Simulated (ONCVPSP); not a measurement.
# Pseudopotential generation for Cl: ONCV, PBE

Task: generate the file, and judge it by its errors in other configurations, its logarithmic derivatives, its ghosts and its cutoff.

Method: ONCVPSP 4.0.1, PBE, scalar-relativistic.

## 1. The atom and the settings

Typed settings, in words:

| Property | Result |
| --- | --- |
| element | chlorine (Cl, Z = 17) |
| type | optimised norm-conserving Vanderbilt (ONCV) |
| frozen core | [Ne] |
| valence charge | 7 |
| reference configuration | 3s2 3p5 |
| partial waves | 3s: rc 1.15 bohr, ncon 4, nbas 9, qcut 4.6 1/bohr, 3 projectors, debl 2.3 Ha; 3p: rc 1.10 bohr, ncon 4, nbas 7, qcut 8.8 1/bohr, 2 projectors, debl 1.1 Ha; d scattering state at 0.02 Ha: rc 1.20 bohr, ncon 4, nbas 7, qcut 6.9 1/bohr, 1 projector |
| local potential | polynomial inside 0.90 bohr (lpopt 4, dvloc0 -1 Ha) |
| core correction | polynomial model core, fcfact 0.25 |

An earlier all-electron run gives the scale for the radii.

All-electron outer shells of the reference configuration (PBE, scalar-relativistic, ld1.x):

```csv
shell,level (eV),outermost node (bohr),outermost maximum (bohr)
2s,-252.70,0.12,0.36
2p,-191.63,–,0.30
3s,-20.69,0.55,1.29
3p,-8.59,0.53,1.43
```

## 2. Generation

Cl.dat reads:

```
# ATOM AND REFERENCE CONFIGURATION
# atsym  z   nc   nv     iexc    psfile
  Cl 17.00    3    2        4      upf
#
#   n    l    f
    1    0    2.00
    2    0    2.00
    2    1    6.00
    3    0    2.00
    3    1    5.00
#
# PSEUDOPOTENTIAL AND OPTIMIZATION
# lmax
    2
#
#   l,   rc,      ep,       ncon, nbas, qcut
    0    1.15    0.00    4    9    4.60
    1    1.10    0.00    4    7    8.80
    2    1.20    0.02    4    7    6.90
#
# LOCAL POTENTIAL
# lloc, lpopt,  rc(5),   dvloc0
    4    4    0.90   -1.00
#
# VANDERBILT-KLEINMAN-BYLANDER PROJECTORs
# l, nproj, debl
    0    3    2.30
    1    2    1.10
    2    1    3.40
#
# MODEL CORE CHARGE
# icmod, fcfact, rcfact
    1    0.25    0.00
#
# LOG DERIVATIVE ANALYSIS
# epsh1, epsh2, depsh
   -2.00    5.00    0.02
#
# OUTPUT GRID
# rlmax, drl
    6.00    0.01
#
# TEST CONFIGURATIONS
# ncnf
    4
# nvcnf
#   n    l    f
    2
    3    0    2.00
    3    1    4.00
#
    2
    3    0    2.00
    3    1    3.00
#
    2
    3    0    2.00
    3    1    2.00
#
    2
    3    0    2.00
    3    1    1.00
#
```

Run with:

```bash
$ oncvpsp.x < Cl.dat > Cl.out
```

Output in Cl.out (without the consistency checks and plot data):

```text
ONCVPSP  (Optimized Norm-Conservinng Vanderbilt PSeudopotential)
scalar-relativistic version 4.0.1

#   n    l    f        energy (Ha)
    1    0    2.00    -1.0110868E+02
    2    0    2.00    -9.2864454E+00
    2    1    6.00    -7.0422518E+00
    3    0    2.00    -7.6041725E-01
    3    1    5.00    -3.1586689E-01

Reference configufation results
  iterations    23
  all-electron total energy (Ha)   -4.61433302D+02

Begin loop to  construct optimized pseudo wave functions
and semi-local pseudopoentials for all angular momenta

   Wellstate for l =  0  n =  5
     eigenvalue =   1.5396
     asymptotic potential =   2.0396
     half-point radius =  4.0371

   Wellstate for l =  0  n =  5
     eigenvalue =   3.8396
     asymptotic potential =   4.3396
     half-point radius =  2.5836

Calculating optimized projector #   1

 for l=   0

    Fraction of norm inside rc  0.265206
    Optimizing pswf for qcut=   4.61 a_B^-1,  ecut=  10.65 Ha
    Residual kinetic energy error=  1.00D-02 Ha

    Energy error per electron        Cutoff
         Ha          eV             Ha
         0.01000     0.27211       10.72
         0.00100     0.02721       31.92
         0.00010     0.00272      145.12
         0.00001     0.00027      175.72

Calculating optimized projector #   2

 for l=   0

    Fraction of norm inside rc  0.060970
    Optimizing pswf for qcut=   4.61 a_B^-1,  ecut=  10.65 Ha
    Residual kinetic energy error=  9.58D-03 Ha

    Energy error per electron        Cutoff
         Ha          eV             Ha
         0.01000     0.27211       10.61
         0.00100     0.02721       86.46
         0.00010     0.00272      223.48
         0.00001     0.00027      254.18

Calculating optimized projector #   3

 for l=   0

    Fraction of norm inside rc  0.077178
    Optimizing pswf for qcut=   4.61 a_B^-1,  ecut=  10.65 Ha
    Residual kinetic energy error=  5.43D-02 Ha

    Energy error per electron        Cutoff
         Ha          eV             Ha
         0.01000     0.27211       14.83
         0.00100     0.02721      209.47
         0.00010     0.00272      299.29
         0.00001     0.00027      377.31

   Wellstate for l =  1  n =  4
     eigenvalue =   0.7841
     asymptotic potential =   1.2841
     half-point radius =  3.6770

Calculating optimized projector #   1

 for l=   1

    Fraction of norm inside rc  0.155936
    Optimizing pswf for qcut=   8.79 a_B^-1,  ecut=  38.64 Ha
    Residual kinetic energy error=  4.76D-04 Ha

    Energy error per electron        Cutoff
         Ha          eV             Ha
         0.01000     0.27211        5.66
         0.00100     0.02721       32.93
         0.00010     0.00272      104.54
         0.00001     0.00027      129.97

Calculating optimized projector #   2

 for l=   1

    Fraction of norm inside rc  0.080661
    Optimizing pswf for qcut=   8.79 a_B^-1,  ecut=  38.64 Ha
    Residual kinetic energy error=  1.34D-03 Ha

    Energy error per electron        Cutoff
         Ha          eV             Ha
         0.01000     0.27211        6.77
         0.00100     0.02721       43.57
         0.00010     0.00272      152.66
         0.00001     0.00027      178.99

   Wellstate for l =  2  n =  3
     eigenvalue =   0.0200
     asymptotic potential =   0.5200
     half-point radius = 88.0387

Calculating optimized projector #   1

 for l=   2

    Fraction of norm inside rc  0.000013
    Optimizing pswf for qcut=   6.90 a_B^-1,  ecut=  23.80 Ha
    Residual kinetic energy error=  3.48D-04 Ha

    Energy error per electron        Cutoff
         Ha          eV             Ha
         0.01000     0.27211        0.00
         0.00100     0.02721        0.09

Construct Vanderbilt / Kleinmman-Bylander projectors

B matrix Hermiticity error, ll=   0
   1   2   -1.2561E-04
   1   3   -3.3720E-04
   2   3   -9.6891E-05

  Orthonormal projector coefficients -1.4991E+02  1.6387E+01  3.7756E+00

B matrix Hermiticity error, ll=   1
   1   2    5.0025E-05

  Orthonormal projector coefficients -2.6564E+01  3.8980E+00

Model core correction analysis
  based on d2Exc/dn_idn_j

d2excae - all-electron derivatives

   -1.174430D-02   -7.440821D-03
   -7.752989D-03   -5.016963D-03

d2excps - pseudofunction derivatives with no core correction

   -1.377158D-02   -9.165761D-03
   -9.336183D-03   -6.222875D-03

rms 2nd derivative error    1.661777E-03

Polynomial model core charge

d2excps - pseudofunction derivatives with core correction

   -1.213625D-02   -7.792197D-03
   -8.104448D-03   -5.211027D-03

rms 2nd derivative error    3.310116E-04

Pseudoatom total energy  -14.990523

Diagnostic tests using Vanderbilt-Kleinman-Bylander pseudopotentials
  1 or more projectors used as specified by nproj input data

   l    rcore       rmatch      e in        delta e   norm test  slope test

   0   1.1527921   1.1877934  -0.7604173  -0.0000049   1.0000481   1.0000091
   0   1.1527921   1.1877934   1.5395827   0.0000257   1.0002538   1.0002538
   0   1.1527921   1.1877934   3.8395827   0.0000153   1.0003590   1.0003590

   1   1.1055163   1.1390821  -0.3158669   0.0000111   1.0000542   1.0000391
   1   1.1055163   1.1390821   0.7841331   0.0000383   1.0001718   1.0001718

   2   1.2020897   1.2385877   0.0200000   0.0000229   1.0000031   1.0000031

 Testing for bound ghosts
   n   l    E NL Schr. Eq   E Basis Diag.   E Cutoff

       0                       -8.144161    334.96  WARNING - GHOST(-)
   1   0       -0.760422       -0.737564    334.96

       1                       -4.871777    179.82  WARNING - GHOST(-)
   2   1       -0.315856       -0.237948    179.82

 Testing for highly-localized positive-energy ghosts
       l    <radius>/rc     E Basis Diag.   E Cutoff

       0        0.947426       66.041552    334.96  WARNING - GHOST(+)

       0        0.555168      106.390942    334.96  WARNING - GHOST(+)

Test configuration 0

   n   l     f        eae           eps        diff
   1   0  2.0000 -101.10868280
   2   0  2.0000   -9.28644538
   2   1  6.0000   -7.04225176
   3   0  2.0000   -0.76041725   -0.76042213   -4.88D-06
   3   1  5.0000   -0.31586689   -0.31585578    1.11D-05

    Total energies and differences
      AE_ref= -4.61433302D+02  AE_tst= -4.61433302D+02  dif=  0.00D+00
      PS_ref= -1.49905228D+01  PS_tst= -1.49905228D+01  dif=  3.20D-14
      PSP excitation error= -3.20D-14

Test configuration 1

   n   l     f        eae           eps        diff
   1   0  2.0000 -101.58997250
   2   0  2.0000   -9.75782389
   2   1  6.0000   -7.51474620
   3   0  2.0000   -1.17943899   -1.17935296    8.60D-05
   3   1  4.0000   -0.71388463   -0.71376277    1.22D-04

    Total energies and differences
      AE_ref= -4.61433302D+02  AE_tst= -4.60923400D+02  dif=  5.10D-01
      PS_ref= -1.49905228D+01  PS_tst= -1.44806253D+01  dif=  5.10D-01
      PSP excitation error=  5.40D-06

Test configuration 2

   n   l     f        eae           eps        diff
   1   0  2.0000 -102.16287788
   2   0  2.0000  -10.31132582
   2   1  6.0000   -8.07035097
   3   0  2.0000   -1.65066312   -1.65017856    4.85D-04
   3   1  3.0000   -1.16439521   -1.16380901    5.86D-04

    Total energies and differences
      AE_ref= -4.61433302D+02  AE_tst= -4.59988241D+02  dif=  1.45D+00
      PS_ref= -1.49905228D+01  PS_tst= -1.35457058D+01  dif=  1.44D+00
      PSP excitation error=  2.45D-04

Test configuration 3

   n   l     f        eae           eps        diff
   1   0  2.0000 -102.81896836
   2   0  2.0000  -10.93703232
   2   1  6.0000   -8.69929363
   3   0  2.0000   -2.16371979   -2.16221121    1.51D-03
   3   1  2.0000   -1.65791535   -1.65612531    1.79D-03

    Total energies and differences
      AE_ref= -4.61433302D+02  AE_tst= -4.58580469D+02  dif=  2.85D+00
      PS_ref= -1.49905228D+01  PS_tst= -1.21389408D+01  dif=  2.85D+00
      PSP excitation error=  1.25D-03

Test configuration 4

   n   l     f        eae           eps        diff
   1   0  2.0000 -103.55345251
   2   0  2.0000  -11.62888412
   2   1  6.0000   -9.39564964
   3   0  2.0000   -2.71129017   -2.70768471    3.61D-03
   3   1  1.0000   -2.18760453   -2.18331019    4.29D-03

    Total energies and differences
      AE_ref= -4.61433302D+02  AE_tst= -4.56660580D+02  dif=  4.77D+00
      PS_ref= -1.49905228D+01  PS_tst= -1.02218279D+01  dif=  4.77D+00
      PSP excitation error=  4.03D-03
```

Wall time 2.7 s (1 thread, shared host).

All-electron and pseudo partial waves u(r) = r·R(r), from the program's wave files:

```tsv
r (bohr)	3s AE	3s PS	3p AE	3p PS
0.060	0.2211	0.0215	-0.0966	0.0050
0.120	0.0029	0.0451	-0.2369	0.0195
0.180	-0.2386	0.0717	-0.3296	0.0420
0.240	-0.3893	0.1014	-0.3601	0.0710
0.300	-0.4358	0.1342	-0.3366	0.1050
0.360	-0.3995	0.1709	-0.2746	0.1431
0.420	-0.3060	0.2131	-0.1876	0.1847
0.480	-0.1786	0.2615	-0.0870	0.2290
0.540	-0.0355	0.3151	0.0188	0.2748
0.600	0.1103	0.3720	0.1239	0.3210
0.660	0.2503	0.4309	0.2243	0.3668
0.720	0.3789	0.4916	0.3174	0.4124
0.780	0.4931	0.5549	0.4017	0.4585
0.840	0.5917	0.6202	0.4768	0.5060
0.900	0.6747	0.6851	0.5427	0.5545
0.960	0.7425	0.7452	0.5993	0.6026
1.020	0.7956	0.7960	0.6469	0.6473
1.080	0.8353	0.8352	0.6859	0.6859
1.140	0.8627	0.8627	0.7170	0.7170
1.200	0.8793	0.8793	0.7407	0.7407
1.260	0.8865	0.8864	0.7578	0.7578
1.320	0.8856	0.8855	0.7690	0.7690
1.380	0.8778	0.8778	0.7750	0.7750
1.440	0.8643	0.8643	0.7764	0.7764
1.500	0.8462	0.8462	0.7739	0.7738
1.560	0.8243	0.8243	0.7679	0.7678
```

Densities times 4π (e/bohr³); a dash where the program caps the true core:

```tsv
r (bohr)	pseudo valence	true core	model core
0.060	0.2913	–	28.34
0.180	0.59	–	27.88
0.300	1.012	–	25.72
0.420	1.482	–	21.23
0.540	1.976	–	15.09
0.660	2.397	12.82	8.899
0.780	2.74	4.562	4.198
0.900	3.057	1.604	1.601
1.020	3.232	0.5646	0.5646
1.140	3.123	0.1988	0.1988
1.260	2.799	0.0703	0.0703
1.380	2.386	0.02486	0.02486
1.500	1.967	0.008841	0.008841
```

## 3. Transferability, from the output's test configurations

Excitation and ionisation energies from 3s2 3p5, with the error of the potential.

```csv
valence configuration,charge,ΔE all-electron (eV),error AE − PS (meV)
3s2 3p4,+1,13.875,+0.1
3s2 3p3,+2,39.322,+6.7
3s2 3p2,+3,77.630,+34
3s2 3p1,+4,129.872,+110
```

## 4. Does it scatter like the atom?

Taken from the files of the generation run. The phase is arctan(r·R′/R) of the radial function R, unwrapped, with energies in Ha. A pole is an energy at which the radial function vanishes at the test radius. The pseudo phase is shifted by a multiple of π to meet the all-electron one at the reference energy. Levels narrower than the energy grid can be missing from the poles. The last column is the largest difference on the grid between −0.5 and +0.5 Ha.

```tsv
channel	radius (bohr)	reference (Ha)	poles AE	poles PS	window around the reference with phases within 0.05 rad (Ha)	largest difference near zero (rad)
s	1.17	-0.76	none	none	the whole range	0.000
p	1.12	-0.32	none	none	the whole range	0.000
d	1.22	0.02	4.34	4.60	the whole range	0.001
```

Phases (rad) along the scan:

```tsv
E (Ha)	d AE	d PS	s AE	s PS
-1.98	0.946	0.947	0.290	0.290
-1.62	0.866	0.867	0.049	0.049
-1.26	0.759	0.760	-0.213	-0.213
-0.90	0.614	0.615	-0.465	-0.465
-0.54	0.414	0.415	-0.680	-0.680
-0.18	0.148	0.148	-0.853	-0.853
0.18	-0.173	-0.173	-0.987	-0.987
0.54	-0.494	-0.493	-1.090	-1.090
0.90	-0.763	-0.760	-1.172	-1.172
1.26	-0.965	-0.961	-1.237	-1.237
1.62	-1.113	-1.108	-1.291	-1.291
1.98	-1.223	-1.216	-1.335	-1.335
2.34	-1.307	-1.299	-1.373	-1.373
2.70	-1.373	-1.364	-1.405	-1.405
3.06	-1.428	-1.417	-1.433	-1.433
3.42	-1.474	-1.461	-1.458	-1.458
3.78	-1.515	-1.499	-1.481	-1.481
4.14	-1.551	-1.532	-1.501	-1.501
4.50	-1.585	-1.563	-1.520	-1.520
4.86	-1.619	-1.591	-1.538	-1.538
```

## 5. Plane-wave cutoff and ghosts

From the same output: the cutoffs (Ha) at which the residual kinetic energy of the hardest occupied pseudo-wave falls to 1 and 0.1 mHa per electron are 33 Ha and 145 Ha.

The program's own ghost test: GHOST(-) flagged for s at -221.6 eV, p at -132.6 eV; GHOST(+) flagged for s at 1797.1 eV, s at 2895.0 eV.

Cutoff (Ha) at which the first wave of each channel reaches a given error (Ha per electron):

```tsv
error	s	p	d
1.0e-02	10.7	5.7	0.0
3.2e-03	15.8	20.7	0.0
1.0e-03	31.9	32.9	0.1
3.2e-04	84.8	53.5	40.1
```

## 6. Summary of results

| quantity | value |
| --- | --- |
| cutoffs for 1 and 0.1 mHa per electron, occupied waves | 33 Ha and 145 Ha |
| bound ghosts | s at -221.61 eV, p at -132.57 eV |
| GHOST(+) flags | s at 1797 eV, s at 2895 eV |
| largest test error (AE − PS) | +110 meV, for 3s2 3p1 |
| largest phase difference near zero energy, channels read | 0.001 rad |
| rms error of d²Exc/dn², without and with the model core | 1.66 and 0.33 mHa |

What this shows: A bound ghost (s, p) makes it unfit for use: electrons can fall into a state that the atom doesn't have. The worst unpolarised test, 3s2 3p1, is off by 110 meV on 129.9 eV; by total energies transferability rates as fair for so large an energy. That test lies far up in energy; among those under 40 eV, nearer to bonding, the largest error is 6.7 meV. It counts as of middling hardness, with 33 Ha needed at the looser tolerance. The tighter tolerance needs 145 Ha, and converged work needs a cutoff nearer that. Near zero energy the phases of the channels with partial waves agree within 0.001 rad. The program also flags highly localised states, GHOST(+) (s). All of this concerns the isolated atom, not yet a solid.
